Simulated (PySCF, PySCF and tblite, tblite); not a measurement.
**C3H4Br2Cl2O: conformers and averaged spectra**

Aim: find the conformers of C3H4Br2Cl2O (`OC[C@H](Br)C(Cl)(Cl)Br`), weigh them, and average their properties.

Computed with tblite 0.8.0 (tight binding) and PySCF 2.14.0 (DFT, with response routines of our own); each step states its level. Atoms count from 0 throughout.

### Step 1. The starting structure

12 atoms, charge 0, multiplicity 1; geometry from: MMFF94s geometry.

Bonds of the start (Å): C1–C2 1.55, C1–H10 1.10, C1–H9 1.08, C2–Br3 2.00, C2–C4 1.53, C2–H11 1.10, C4–Br7 1.97, C4–Cl5 1.80, C4–Cl6 1.79, O0–C1 1.42, O0–H8 0.98.

### Step 2. GFN2-xTB relaxation, conformer 1

What the job is given:

```
{"job": {"xc": "GFN2-xTB", "basis": "xTB", "kind": "relax"}, "charge": 0, "multiplicity": 1}
O     -2.267300     0.006300    -0.441500
C     -0.908900    -0.315600    -0.679300
C     -0.010800     0.236200     0.454000
Br    -0.102300     2.231600     0.298500
C      1.423700    -0.285100     0.476000
Cl     1.450600    -2.069400     0.686100
Cl     2.381100     0.420900     1.814400
Br     2.392200     0.101200    -1.196500
H     -2.355100     0.976300    -0.492600
H     -0.634700     0.060900    -1.654100
H     -0.860600    -1.413200    -0.710700
H     -0.506800     0.049200     1.419600
```

The run is started by

```console
$ OMP_NUM_THREADS=1 python ens_run.py task.json out
```

This one command runs the whole study; its stages follow in the order run.

What it wrote:

```text
step      E/eV     max force
  0    -810.23934    0.905
  1    -810.26583    0.534
  2    -810.28503    0.461
  3    -810.30816    0.626
  4    -810.32130    0.358
  5    -810.32856    0.286
  6    -810.33388    0.237
  7    -810.33808    0.258
  8    -810.34017    0.128
  9    -810.34101    0.063
 10    -810.34162    0.086
 11    -810.34241    0.111
 12    -810.34319    0.090
 13    -810.34387    0.077
 14    -810.34439    0.059
 15    -810.34475    0.068
 16    -810.34499    0.042
 17    -810.34519    0.043
 18    -810.34542    0.046
 19    -810.34568    0.057
 20    -810.34589    0.046
 21    -810.34602    0.031
 22    -810.34602    0.031
 23    -810.34608    0.029
 24    -810.34630    0.024
 25    -810.34636    0.025
 26    -810.34654    0.032
 27    -810.34664    0.031
 28    -810.34675    0.030
 29    -810.34686    0.030
 30    -810.34700    0.035
 31    -810.34715    0.034
 32    -810.34730    0.034
 33    -810.34744    0.038
 34    -810.34759    0.041
 35    -810.34776    0.049
 36    -810.34797    0.039
 37    -810.34819    0.048
 38    -810.34842    0.048
 39    -810.34864    0.047
 40    -810.34885    0.044
 41    -810.34902    0.040
 42    -810.34916    0.039
 43    -810.34929    0.030
 44    -810.34939    0.032
 45    -810.34947    0.022
 46    -810.34953    0.022
 47    -810.34958    0.023
 48    -810.34962    0.022
 49    -810.34966    0.016
 50    -810.34969    0.013
 51    -810.34972    0.015
 52    -810.34975    0.018
 53    -810.34978    0.020
 54    -810.34982    0.021
 55    -810.34986    0.016
 56    -810.34988    0.013
 57    -810.34990    0.010
 58    -810.34991    0.008
 59    -810.34992    0.008
 60    -810.34993    0.008
 61    -810.34993    0.007
 62    -810.34994    0.005
 63    -810.34994    0.004
 64    -810.34994    0.005
 65    -810.34995    0.005
 66    -810.34995    0.004
 67    -810.34995    0.003
```

Wall time 2.3 s (1 thread of AMD EPYC, shared host).

The energy fell by 0.111 eV, and the atoms moved 0.11 Å (root mean square).

GFN2-xTB relaxation, conformer 2:

What the job is given:

```
{"job": {"xc": "GFN2-xTB", "basis": "xTB", "kind": "relax"}, "charge": 0, "multiplicity": 1}
O      2.274800     0.273000    -0.366600
C      0.987100    -0.353800    -0.504300
C     -0.067200     0.412500     0.290900
Br     0.385400     0.202600     2.207500
C     -1.527300    -0.016600     0.014500
Cl    -2.718300     0.882100     1.010500
Cl    -1.799600    -1.766400     0.199200
Br    -1.986500     0.446900    -1.856900
H      2.540600     0.205500     0.570700
H      1.093600    -1.396300    -0.153200
H      0.768900    -0.380200    -1.566200
H      0.049800     1.490100     0.127800
```

What it wrote:

```text
step      E/eV     max force
  0    -810.22009    1.484
  1    -810.26782    0.373
  2    -810.28386    0.331
  3    -810.29732    0.520
  4    -810.31695    0.457
  5    -810.32382    0.194
  6    -810.32762    0.146
  7    -810.33027    0.161
  8    -810.33229    0.139
  9    -810.33321    0.064
 10    -810.33371    0.054
 11    -810.33416    0.068
 12    -810.33459    0.060
 13    -810.33493    0.045
 14    -810.33522    0.044
 15    -810.33551    0.060
 16    -810.33581    0.062
 17    -810.33608    0.051
 18    -810.33632    0.048
 19    -810.33653    0.048
 20    -810.33670    0.038
 21    -810.33670    0.038
 22    -810.33678    0.031
 23    -810.33689    0.028
 24    -810.33698    0.035
 25    -810.33709    0.029
 26    -810.33718    0.030
 27    -810.33729    0.033
 28    -810.33741    0.033
 29    -810.33755    0.034
 30    -810.33770    0.037
 31    -810.33786    0.042
 32    -810.33803    0.041
 33    -810.33823    0.044
 34    -810.33845    0.048
 35    -810.33868    0.046
 36    -810.33894    0.042
 37    -810.33923    0.046
 38    -810.33953    0.055
 39    -810.33980    0.058
 40    -810.34002    0.037
 41    -810.34019    0.035
 42    -810.34033    0.034
 43    -810.34048    0.039
 44    -810.34059    0.030
 45    -810.34065    0.017
 46    -810.34069    0.016
 47    -810.34071    0.014
 48    -810.34075    0.014
 49    -810.34078    0.017
 50    -810.34080    0.016
 51    -810.34083    0.013
 52    -810.34086    0.012
 53    -810.34087    0.009
 54    -810.34088    0.009
 55    -810.34089    0.006
 56    -810.34089    0.005
 57    -810.34090    0.005
 58    -810.34090    0.005
 59    -810.34090    0.004
 60    -810.34090    0.004
 61    -810.34091    0.004
 62    -810.34091    0.003
```

It took 1.9 s on 1 thread of AMD EPYC, shared host.

Relaxing gained 0.121 eV and moved the atoms by 0.11 Å on average (rms).

GFN2-xTB relaxation, conformer 3:

What the job is given:

```
{"job": {"xc": "GFN2-xTB", "basis": "xTB", "kind": "relax"}, "charge": 0, "multiplicity": 1}
O      2.256400    -0.509500    -0.287700
C      1.052900    -0.236600     0.448800
C     -0.123300    -0.024800    -0.479100
Br     0.250400     1.669600    -1.490800
C     -1.497800     0.025100     0.231600
Cl    -1.635500     1.335700     1.431200
Cl    -1.837300    -1.530000     1.052500
Br    -2.952800     0.250000    -1.075800
H      2.469000     0.295100    -0.792600
H      1.246300     0.620000     1.110200
H      0.901100    -1.113400     1.099600
H     -0.128000    -0.782100    -1.273900
```

What it wrote:

```text
step      E/eV     max force
  0    -810.20534    1.522
  1    -810.25938    0.554
  2    -810.27976    0.430
  3    -810.29636    0.549
  4    -810.31510    0.441
  5    -810.32288    0.279
  6    -810.32874    0.217
  7    -810.33289    0.206
  8    -810.33585    0.142
  9    -810.33694    0.073
 10    -810.33752    0.066
 11    -810.33812    0.085
 12    -810.33870    0.067
 13    -810.33912    0.052
 14    -810.33941    0.037
 15    -810.33941    0.037
 16    -810.33953    0.035
 17    -810.33981    0.039
 18    -810.33990    0.033
 19    -810.34008    0.033
 20    -810.34022    0.040
 21    -810.34040    0.039
 22    -810.34058    0.037
 23    -810.34080    0.039
 24    -810.34105    0.044
 25    -810.34130    0.035
 26    -810.34150    0.031
 27    -810.34165    0.038
 28    -810.34179    0.040
 29    -810.34193    0.031
 30    -810.34207    0.030
 31    -810.34218    0.026
 32    -810.34227    0.025
 33    -810.34232    0.022
 34    -810.34236    0.016
 35    -810.34240    0.018
 36    -810.34245    0.020
 37    -810.34251    0.021
 38    -810.34254    0.019
 39    -810.34257    0.013
 40    -810.34259    0.014
 41    -810.34260    0.013
 42    -810.34262    0.009
 43    -810.34263    0.007
 44    -810.34263    0.007
 45    -810.34264    0.007
 46    -810.34265    0.009
 47    -810.34266    0.009
 48    -810.34267    0.009
 49    -810.34267    0.012
 50    -810.34268    0.011
 51    -810.34269    0.009
 52    -810.34270    0.011
 53    -810.34271    0.008
 54    -810.34271    0.006
 55    -810.34272    0.008
 56    -810.34273    0.012
 57    -810.34274    0.013
 58    -810.34275    0.013
 59    -810.34277    0.009
 60    -810.34278    0.009
 61    -810.34279    0.011
 62    -810.34280    0.009
 63    -810.34280    0.006
 64    -810.34281    0.004
 65    -810.34281    0.005
 66    -810.34281    0.004
 67    -810.34281    0.004
 68    -810.34282    0.003
```

Run time: 2.5 s. Hardware: 1 thread of AMD EPYC, shared host.

Relaxing gained 0.137 eV and moved the atoms by 0.08 Å on average (rms).

### Step 3. GFN2-xTB relaxation, conformer 4

What the job is given:

```
{"job": {"xc": "GFN2-xTB", "basis": "xTB", "kind": "relax"}, "charge": 0, "multiplicity": 1}
O     -1.908600     0.778400     0.157000
C     -1.101400    -0.313000     0.536200
C      0.053500    -0.549300    -0.451200
Br     0.536000    -2.458500    -0.358500
C      1.265800     0.367600    -0.250800
Cl     2.112400     0.113700     1.294600
Cl     0.801300     2.112200    -0.338500
Br     2.578900     0.118700    -1.709300
H     -1.470400     1.608600     0.416900
H     -1.770100    -1.185100     0.582300
H     -0.746500    -0.156900     1.567700
H     -0.349500    -0.437000    -1.472300
```

What it wrote:

```text
step      E/eV     max force
  0    -810.20541    0.857
  1    -810.22740    0.450
  2    -810.25070    0.366
  3    -810.26650    0.528
  4    -810.28080    0.393
  5    -810.28810    0.189
  6    -810.29477    0.230
  7    -810.29943    0.220
  8    -810.30198    0.139
  9    -810.30297    0.098
 10    -810.30372    0.094
 11    -810.30473    0.108
 12    -810.30573    0.106
 13    -810.30642    0.057
 14    -810.30683    0.060
 15    -810.30713    0.060
 16    -810.30739    0.042
 17    -810.30762    0.042
 18    -810.30783    0.039
 19    -810.30783    0.039
 20    -810.30793    0.035
 21    -810.30815    0.030
 22    -810.30823    0.034
 23    -810.30842    0.033
 24    -810.30858    0.043
 25    -810.30880    0.042
 26    -810.30897    0.032
 27    -810.30911    0.034
 28    -810.30923    0.029
 29    -810.30935    0.033
 30    -810.30947    0.027
 31    -810.30959    0.031
 32    -810.30970    0.026
 33    -810.30978    0.029
 34    -810.30984    0.018
 35    -810.30988    0.019
 36    -810.30992    0.018
 37    -810.30995    0.016
 38    -810.30997    0.011
 39    -810.30998    0.012
 40    -810.30999    0.011
 41    -810.31000    0.010
 42    -810.31001    0.007
 43    -810.31001    0.004
```

It took 1.8 s on 1 thread of AMD EPYC, shared host.

The energy fell by 0.105 eV, and the atoms moved 0.08 Å (root mean square).

**GFN2-xTB relaxation, conformer 5**

What the job is given:

```
{"job": {"xc": "GFN2-xTB", "basis": "xTB", "kind": "relax"}, "charge": 0, "multiplicity": 1}
O      1.570000     1.069100    -0.422000
C      1.003600     0.360600     0.661900
C     -0.122300    -0.593300     0.278400
Br     0.691700    -2.045800    -0.799200
C     -1.345500     0.020700    -0.444100
Cl    -2.652000    -1.210100    -0.674400
Cl    -0.998700     0.754800    -2.047300
Br    -2.156000     1.425000     0.686500
H      2.000500     0.428800    -1.015000
H      0.659400     1.091700     1.407400
H      1.820700    -0.196100     1.154600
H     -0.470300    -1.106100     1.187200
```

What it wrote:

```text
step      E/eV     max force
  0    -810.18693    0.990
  1    -810.21802    0.473
  2    -810.24210    0.408
  3    -810.25949    0.565
  4    -810.27638    0.405
  5    -810.28604    0.302
  6    -810.29233    0.180
  7    -810.29610    0.176
  8    -810.29806    0.092
  9    -810.29887    0.077
 10    -810.29943    0.063
 11    -810.29990    0.073
 12    -810.30036    0.078
 13    -810.30085    0.086
 14    -810.30135    0.068
 15    -810.30174    0.053
 16    -810.30202    0.046
 17    -810.30222    0.038
 18    -810.30222    0.038
 19    -810.30232    0.031
 20    -810.30251    0.023
 21    -810.30258    0.029
 22    -810.30277    0.035
 23    -810.30292    0.033
 24    -810.30308    0.037
 25    -810.30323    0.041
 26    -810.30343    0.041
 27    -810.30366    0.041
 28    -810.30387    0.042
 29    -810.30406    0.042
 30    -810.30428    0.041
 31    -810.30457    0.050
 32    -810.30491    0.056
 33    -810.30524    0.044
 34    -810.30554    0.047
 35    -810.30586    0.055
 36    -810.30620    0.053
 37    -810.30648    0.039
 38    -810.30666    0.036
 39    -810.30680    0.033
 40    -810.30695    0.039
 41    -810.30712    0.044
 42    -810.30729    0.034
 43    -810.30742    0.027
 44    -810.30752    0.021
 45    -810.30761    0.025
 46    -810.30772    0.027
 47    -810.30784    0.029
 48    -810.30798    0.028
 49    -810.30810    0.030
 50    -810.30819    0.029
 51    -810.30826    0.024
 52    -810.30831    0.019
 53    -810.30835    0.017
 54    -810.30838    0.015
 55    -810.30839    0.011
 56    -810.30840    0.006
 57    -810.30840    0.007
 58    -810.30841    0.005
 59    -810.30841    0.006
 60    -810.30841    0.004
 61    -810.30842    0.004
 62    -810.30842    0.004
 63    -810.30842    0.003
```

Wall time 2.3 s (1 thread of AMD EPYC, shared host).

The energy fell by 0.121 eV, and the atoms moved 0.13 Å (root mean square).

GFN2-xTB relaxation, conformer 6:

What the job is given:

```
{"job": {"xc": "GFN2-xTB", "basis": "xTB", "kind": "relax"}, "charge": 0, "multiplicity": 1}
O     -1.381800     0.962600    -0.955600
C     -1.139800    -0.339700    -0.481100
C      0.052300    -0.414800     0.509600
Br    -0.537100     0.520900     2.158400
C      1.393900     0.111600    -0.006400
Cl     1.481100     1.877300    -0.275700
Cl     1.865700    -0.715200    -1.542500
Br     2.831000    -0.351700     1.284700
H     -1.693800     1.508000    -0.206000
H     -0.955000    -0.984600    -1.335800
H     -2.058800    -0.717600    -0.008300
H      0.143300    -1.457500     0.832600
```

What it wrote:

```text
step      E/eV     max force
  0    -810.17887    0.670
  1    -810.20418    0.444
  2    -810.23215    0.430
  3    -810.25384    0.485
  4    -810.27187    0.317
  5    -810.28079    0.250
  6    -810.28750    0.219
  7    -810.29216    0.202
  8    -810.29428    0.090
  9    -810.29502    0.067
 10    -810.29561    0.070
 11    -810.29639    0.113
 12    -810.29719    0.113
 13    -810.29780    0.065
 14    -810.29818    0.056
 15    -810.29849    0.047
 16    -810.29876    0.052
 17    -810.29900    0.047
 18    -810.29923    0.041
 19    -810.29946    0.046
 20    -810.29973    0.051
 21    -810.30008    0.076
 22    -810.30061    0.090
 23    -810.30138    0.090
 24    -810.30237    0.105
 25    -810.30333    0.102
 26    -810.30405    0.089
 27    -810.30449    0.057
 28    -810.30479    0.044
 29    -810.30504    0.038
 30    -810.30504    0.038
 31    -810.30515    0.033
 32    -810.30539    0.039
 33    -810.30551    0.045
 34    -810.30572    0.038
 35    -810.30591    0.036
 36    -810.30615    0.042
 37    -810.30636    0.044
 38    -810.30652    0.031
 39    -810.30661    0.022
 40    -810.30669    0.030
 41    -810.30677    0.037
 42    -810.30685    0.031
 43    -810.30693    0.028
 44    -810.30701    0.030
 45    -810.30709    0.034
 46    -810.30717    0.039
 47    -810.30726    0.031
 48    -810.30733    0.029
 49    -810.30739    0.026
 50    -810.30744    0.028
 51    -810.30750    0.028
 52    -810.30760    0.038
 53    -810.30772    0.045
 54    -810.30785    0.031
 55    -810.30794    0.032
 56    -810.30799    0.024
 57    -810.30804    0.022
 58    -810.30808    0.017
 59    -810.30811    0.021
 60    -810.30815    0.020
 61    -810.30819    0.021
 62    -810.30822    0.020
 63    -810.30824    0.013
 64    -810.30826    0.015
 65    -810.30828    0.015
 66    -810.30831    0.017
 67    -810.30835    0.020
 68    -810.30839    0.017
 69    -810.30843    0.015
 70    -810.30845    0.014
 71    -810.30847    0.011
 72    -810.30849    0.013
 73    -810.30851    0.013
 74    -810.30853    0.013
 75    -810.30854    0.009
 76    -810.30855    0.007
 77    -810.30855    0.007
 78    -810.30856    0.009
 79    -810.30856    0.010
 80    -810.30857    0.007
 81    -810.30857    0.005
 82    -810.30858    0.004
```

It took 2.9 s on 1 thread of AMD EPYC, shared host.

The energy fell by 0.130 eV, and the atoms moved 0.15 Å (root mean square).

[end of part 1 of 4]
